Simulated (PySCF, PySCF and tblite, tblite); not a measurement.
# nido-B5H9 (Cl for H, site b on B) (B₅H₈Cl): a path driven as a shift of bonds, and NMR exchange, part 2 of 2

PySCF and tblite. Atoms count from 0. Earlier steps stand in the parts before.

### 10 Shieldings, start: PBE0/pcSseg-1 in chloroform

What the job is given:

```
{"job": {"kind": "nmr", "xc": "PBE0", "basis": "pcSseg-1", "solvent": "chloroform", "pop": false}, "charge": 0, "multiplicity": 1}
B     -1.335849     0.348337    -0.004137
B      0.154866     0.940020     0.968128
B     -0.334558    -0.831414     0.486727
B     -0.483804    -0.666763    -1.121323
B      1.243411    -0.358691    -0.458577
H     -2.414932     0.755367     0.178136
H      0.346672     0.926170     2.130434
Cl    -0.320591    -2.122697     1.672165
H     -0.691054    -1.297253    -2.081932
H      2.069876    -1.130606    -0.128218
H     -0.031709     2.037302     0.555030
H      1.293292     0.647389     0.383739
H      1.518881     0.188186    -1.475647
H     -0.957056     0.555506    -1.248110
```

The log of the run:

```text
coarse grid: 12016 points
cycle   1  E = -588.8228469307  dE =  8.423e-01  |g| = 2.456e-01  |ddm| = 3.319e+00
cycle   2  E = -588.8369189897  dE = -1.407e-02  |g| = 1.587e-01  |ddm| = 5.728e-01
cycle   3  E = -588.8440396757  dE = -7.121e-03  |g| = 3.837e-02  |ddm| = 2.176e-01
cycle   4  E = -588.8443875820  dE = -3.479e-04  |g| = 1.803e-02  |ddm| = 6.116e-02
cycle   5  E = -588.8444758929  dE = -8.831e-05  |g| = 3.331e-03  |ddm| = 2.231e-02
cycle   6  E = -588.8444786971  dE = -2.804e-06  |g| = 5.754e-04  |ddm| = 4.592e-03
final grid: 110768 points
cycle   7  E = -588.8718032546  dE = -4.810e-05  |g| = 6.149e-03  |ddm| = 4.615e-02
cycle   8  E = -588.8718012294  dE =  2.025e-06  |g| = 6.624e-03  |ddm| = 1.397e-02
cycle   9  E = -588.8718146639  dE = -1.343e-05  |g| = 9.849e-04  |ddm| = 7.788e-03
cycle  10  E = -588.8718148867  dE = -2.228e-07  |g| = 1.845e-04  |ddm| = 1.227e-03
cycle  11  E = -588.8718148967  dE = -9.922e-09  |g| = 4.304e-05  |ddm| = 2.348e-04
cycle  12  E = -588.8718148972  dE = -5.041e-10  |g| = 1.168e-05  |ddm| = 7.084e-05
converged SCF energy = -588.8718148972

GIAO shielding tensors (ppm)
atom      isotropic    diamagn.    paramagn.     s11        s22        s33       span
  0 B       63.865     200.059    -136.194     14.009     69.004    108.581     94.572
  1 B      118.779     198.620     -79.841     95.926    123.547    136.863     40.937
  2 B       72.554     198.465    -125.911     45.268     65.148    107.247     61.979
  3 B       63.878     200.074    -136.196     14.057     69.019    108.559     94.502
  4 B      118.730     198.636     -79.906     95.844    123.451    136.896     41.053
  5 H       26.586      29.387      -2.800     23.766     25.641     30.352      6.586
  6 H       29.269      29.725      -0.456     25.909     27.687     34.209      8.300
  7 Cl     911.075    1148.281    -237.205    863.385    920.296    949.545     86.160
  8 H       26.591      29.374      -2.783     23.770     25.647     30.356      6.586
  9 H       29.257      29.707      -0.450     25.898     27.686     34.188      8.290
 10 H       27.459      29.516      -2.057     25.859     27.287     29.231      3.371
 11 H       38.436      32.419       6.017     35.444     39.247     40.617      5.173
 12 H       27.451      29.496      -2.046     25.847     27.285     29.219      3.372
 13 H       29.029      31.561      -2.532     24.904     25.984     36.199     11.295
```

Run time: 14 s. Hardware: 1 thread of Arm Neoverse V1, shared host; peak memory 0.74 GiB.

Key values: HOMO -8.28 eV, LUMO -1.80 eV; dipole 3.01 D.

### 11 Shieldings, saddle of leg 1: PBE0/pcSseg-1 in chloroform

What the job is given:

```
{"job": {"kind": "nmr", "xc": "PBE0", "basis": "pcSseg-1", "solvent": "chloroform", "pop": false}, "charge": 0, "multiplicity": 1}
B     -1.505975     0.371178    -0.719147
B      0.346859     0.838297     1.330014
B     -0.230219    -0.573021     0.725122
B     -0.228933    -0.706723    -0.996502
B      1.319215    -0.317145    -0.327463
H     -2.525879     0.197988    -0.171752
H      1.002579     0.907539     2.303077
Cl    -0.894706    -1.975828     1.542233
H     -0.409884    -1.644941    -1.682388
H      2.225849    -1.062454    -0.320698
H     -0.089367     1.871054     0.958586
H      1.579736     0.758777     0.175030
H      0.860046    -0.034874    -1.483975
H     -1.449319     1.370152    -1.332135
```

The log of the run:

```text
coarse grid: 12016 points
cycle   1  E = -588.7768276623  dE =  6.009e-01  |g| = 2.397e-01  |ddm| = 3.280e+00
cycle   2  E = -588.7904984539  dE = -1.367e-02  |g| = 1.612e-01  |ddm| = 5.814e-01
cycle   3  E = -588.7983711423  dE = -7.873e-03  |g| = 2.881e-02  |ddm| = 2.336e-01
cycle   4  E = -588.7985489443  dE = -1.778e-04  |g| = 1.673e-02  |ddm| = 5.274e-02
cycle   5  E = -588.7986326836  dE = -8.374e-05  |g| = 3.004e-03  |ddm| = 2.151e-02
cycle   6  E = -588.7986351365  dE = -2.453e-06  |g| = 5.549e-04  |ddm| = 4.068e-03
final grid: 110768 points
cycle   7  E = -588.8269079036  dE = -4.787e-05  |g| = 5.882e-03  |ddm| = 4.213e-02
cycle   8  E = -588.8269072430  dE =  6.606e-07  |g| = 5.939e-03  |ddm| = 1.421e-02
cycle   9  E = -588.8269184686  dE = -1.123e-05  |g| = 1.017e-03  |ddm| = 7.710e-03
cycle  10  E = -588.8269187106  dE = -2.420e-07  |g| = 1.403e-04  |ddm| = 1.308e-03
cycle  11  E = -588.8269187160  dE = -5.359e-09  |g| = 3.826e-05  |ddm| = 2.146e-04
cycle  12  E = -588.8269187164  dE = -4.543e-10  |g| = 1.800e-05  |ddm| = 6.621e-05
converged SCF energy = -588.8269187164

GIAO shielding tensors (ppm)
atom      isotropic    diamagn.    paramagn.     s11        s22        s33       span
  0 B        3.928     196.460    -192.532    -99.820    -17.196    128.799    228.619
  1 B       81.583     197.445    -115.863     49.386     70.176    125.186     75.801
  2 B       19.562     198.388    -178.826   -112.314     49.886    121.116    233.430
  3 B       48.291     200.438    -152.147      3.576     31.915    109.381    105.806
  4 B       94.543     198.139    -103.596     43.861    105.636    134.131     90.270
  5 H       23.236      29.480      -6.244     12.625     26.807     30.276     17.652
  6 H       27.348      29.848      -2.499     23.963     28.446     29.637      5.674
  7 Cl     711.245    1148.943    -437.698    402.351    505.422   1225.963    823.612
  8 H       25.059      28.980      -3.920     21.121     24.581     29.476      8.355
  9 H       28.363      29.314      -0.951     25.495     27.993     31.600      6.104
 10 H       27.542      30.034      -2.492     24.250     27.073     31.304      7.054
 11 H       29.540      30.807      -1.267     25.378     31.201     32.041      6.663
 12 H       30.161      30.865      -0.704     22.845     32.946     34.693     11.848
 13 H       21.821      29.267      -7.446     10.673     26.056     28.735     18.062
```

Run time: 14 s. Hardware: 1 thread of Arm Neoverse V1, shared host; peak memory 0.82 GiB.

This run: HOMO -7.72 eV, LUMO -3.48 eV; dipole 2.77 D.

### 12 Shieldings, end: PBE0/pcSseg-1 in chloroform

What the job is given:

```
{"job": {"kind": "nmr", "xc": "PBE0", "basis": "pcSseg-1", "solvent": "chloroform", "pop": false}, "charge": 0, "multiplicity": 1}
B     -2.020682     0.245231    -1.155910
B      0.890290     0.791941     1.203402
B     -0.098307    -0.691901     0.599094
B     -0.871043    -0.836940    -0.824691
B      1.476168    -0.119408    -0.203653
H     -3.154227     0.013219    -0.961308
H      1.354655     0.649808     2.275460
Cl    -0.574702    -1.514981     2.042121
H     -0.629493    -1.707970    -1.569831
H      2.271302    -0.977828    -0.066066
H      0.090033     1.655533     1.102360
H      1.872514     0.980075     0.367249
H      1.240806     0.167125    -1.326265
H     -1.796118     1.313710    -1.583633
```

The log of the run:

```text
coarse grid: 12016 points
cycle   1  E = -588.7631581395  dE =  4.389e-01  |g| = 2.415e-01  |ddm| = 3.246e+00
cycle   2  E = -588.7766252534  dE = -1.347e-02  |g| = 1.665e-01  |ddm| = 5.082e-01
cycle   3  E = -588.7851315984  dE = -8.506e-03  |g| = 3.186e-02  |ddm| = 1.955e-01
cycle   4  E = -588.7853707904  dE = -2.392e-04  |g| = 1.642e-02  |ddm| = 5.396e-02
cycle   5  E = -588.7854568214  dE = -8.603e-05  |g| = 3.120e-03  |ddm| = 2.223e-02
cycle   6  E = -588.7854596855  dE = -2.864e-06  |g| = 9.467e-04  |ddm| = 4.952e-03
final grid: 110768 points
cycle   7  E = -588.8131667962  dE = -4.489e-05  |g| = 5.630e-03  |ddm| = 3.337e-02
cycle   8  E = -588.8131676835  dE = -8.873e-07  |g| = 5.357e-03  |ddm| = 1.280e-02
cycle   9  E = -588.8131770616  dE = -9.378e-06  |g| = 1.062e-03  |ddm| = 7.033e-03
cycle  10  E = -588.8131773365  dE = -2.750e-07  |g| = 1.511e-04  |ddm| = 1.302e-03
cycle  11  E = -588.8131773436  dE = -7.038e-09  |g| = 3.684e-05  |ddm| = 2.081e-04
cycle  12  E = -588.8131773440  dE = -4.313e-10  |g| = 1.057e-05  |ddm| = 6.187e-05
converged SCF energy = -588.8131773440

GIAO shielding tensors (ppm)
atom      isotropic    diamagn.    paramagn.     s11        s22        s33       span
  0 B        3.655     195.045    -191.390   -105.697    -16.420    133.083    238.780
  1 B       73.330     196.188    -122.858     39.130     48.209    132.652     93.522
  2 B        1.481     198.484    -197.003   -129.947     11.244    123.145    253.092
  3 B       -1.002     200.875    -201.877    -92.612      8.052     81.554    174.167
  4 B       86.587     196.106    -109.519     51.984     74.519    133.259     81.275
  5 H       22.339      29.188      -6.849     11.415     25.751     29.852     18.437
  6 H       26.697      30.044      -3.348     23.725     25.804     30.560      6.835
  7 Cl     572.305    1149.054    -576.749    146.912    301.775   1268.229   1121.317
  8 H       21.715      29.367      -7.652     10.465     24.266     30.413     19.948
  9 H       27.524      29.283      -1.760     26.249     26.834     29.488      3.239
 10 H       27.238      30.626      -3.387     24.186     28.230     29.299      5.114
 11 H       30.668      28.599       2.069     25.427     32.417     34.159      8.731
 12 H       26.398      31.260      -4.862     23.988     26.920     28.287      4.300
 13 H       22.139      29.097      -6.959     10.740     26.393     29.282     18.542
```

Run time: 14 s. Hardware: 1 thread of Arm Neoverse V1, shared host; peak memory 0.75 GiB.

Key values: HOMO -7.84 eV, LUMO -3.16 eV; dipole 1.03 D.

### 13 Kinetics and line shapes

What the job is given:

```
{"job": {"charge": 0, "mult": 1, "kind": "path", "motion": "shift", "what": "move of a bridging hydrogen to the next edge", "atoms": [10, 0, 2], "drives": [{"terms": [["d", [10, 0], 1], ["d", [10, 2], -1]], "neg": true, "n": 14}], "study": "path", "level": {"kind": "nmr", "xc": "PBE0", "basis": "pcSseg-1", "solvent": "chloroform"}, "fields": [100, 600, 900], "first": 5, "seed": 381, "refine": {"xc": "PBE0", "basis": "def2-SVP"}}, "charge": 0, "multiplicity": 1}
B     -1.335849     0.348337    -0.004137
B      0.154866     0.940020     0.968128
B     -0.334558    -0.831414     0.486727
B     -0.483804    -0.666763    -1.121323
B      1.243411    -0.358691    -0.458577
H     -2.414932     0.755367     0.178136
H      0.346672     0.926170     2.130434
Cl    -0.320591    -2.122697     1.672165
H     -0.691054    -1.297253    -2.081932
H      2.069876    -1.130606    -0.128218
H     -0.031709     2.037302     0.555030
H      1.293292     0.647389     0.383739
H      1.518881     0.188186    -1.475647
H     -0.957056     0.555506    -1.248110
```

The log of the run:

```text
stationary points (kcal/mol above the start)
  n  kind          group   xTB      DFT    lowest mode
  0  minimum      Cs       0.00     0.00     197.5
  1  saddle       C1       8.54    28.23    -201.4
  2  minimum      C1       3.25    37.39      75.1

GFN2-xTB energies: T/K, barrier G, reaction G (kcal/mol), k forward, k back (1/s)
 150.00     6.63     1.68   1.37e+03   1.89e+05
 200.00     6.51     1.40   6.47e+05   1.09e+07
 250.00     6.38     1.10   2.75e+07   1.26e+08
 298.15     6.26     0.80    3.2e+08   6.21e+08
 350.00     6.14     0.48   2.15e+09   2.13e+09
 400.00     6.02     0.16   8.56e+09   5.23e+09
 500.00     5.81    -0.48   6.04e+10   1.87e+10

PBE0/pcSseg-1 + D3(BJ), IEF-PCM chloroform energies: T/K, barrier G, reaction G (kcal/mol), k forward, k back (1/s)
 150.00    26.31    35.82   2.89e-26   2.24e+26
 200.00    26.19    35.54   2.02e-16   6.99e+22
 250.00    26.06    35.25   1.72e-10   5.58e+20
 298.15    25.94    34.95    1.2e-06   2.49e+19
 350.00    25.82    34.62    0.00111    2.3e+18
 400.00    25.70    34.30      0.151   4.18e+17
 500.00    25.49    33.67        151   3.93e+16
```

Barriers by level (kcal/mol; entropies in cal/(mol K)). Zero-point and thermal terms come from xTB in every row. ΔG‡ leaves symmetry out; the rate counts equivalent paths (a factor of 2); effective ΔG‡, where given, is the barrier that would give that rate by Eyring's equation alone:

| level | ΔE‡ | with zero-point | ΔH‡ | ΔS‡ | ΔG‡ (298 K) | ΔE of reaction | k at 298 K (1/s) | effective ΔG‡ |
| --- | --- | --- | --- | --- | --- | --- | --- | --- |
| GFN2-xTB | 8.54 | 6.88 | 7.22 | 3.2 | 6.26 | 3.25 | 3.2e+08 | 5.85 |
| PBE0/pcSseg-1 + D3(BJ), IEF-PCM chloroform | 28.23 | 26.56 | 26.90 | 3.2 | 25.94 | 37.39 | – | – |

Where the barrier is not positive, the rates in the log have no meaning.

### 14 What came out

The summary covers parts 1 to 2.

```
                                                  quantity                                                      value
                                        barrier (GFN2-xTB)                                           ΔE‡ 8.5 kcal/mol
xTB's saddle at PBE0/pcSseg-1 + D3(BJ), IEF-PCM chloroform  28.2 kcal/mol from the start, 26.6 with zero-point energy
                   stages that failed or stayed incomplete                                                          1
```

What this shows: On the xTB geometries PBE0/pcSseg-1 + D3(BJ), IEF-PCM chloroform finds no proper saddle: the saddle lies below the end, so these points are not stationary on its surface. No rate or coalescence follows from it. It was not proven that each saddle links the two ends. The DFT refinement failed, so xTB geometries stand.
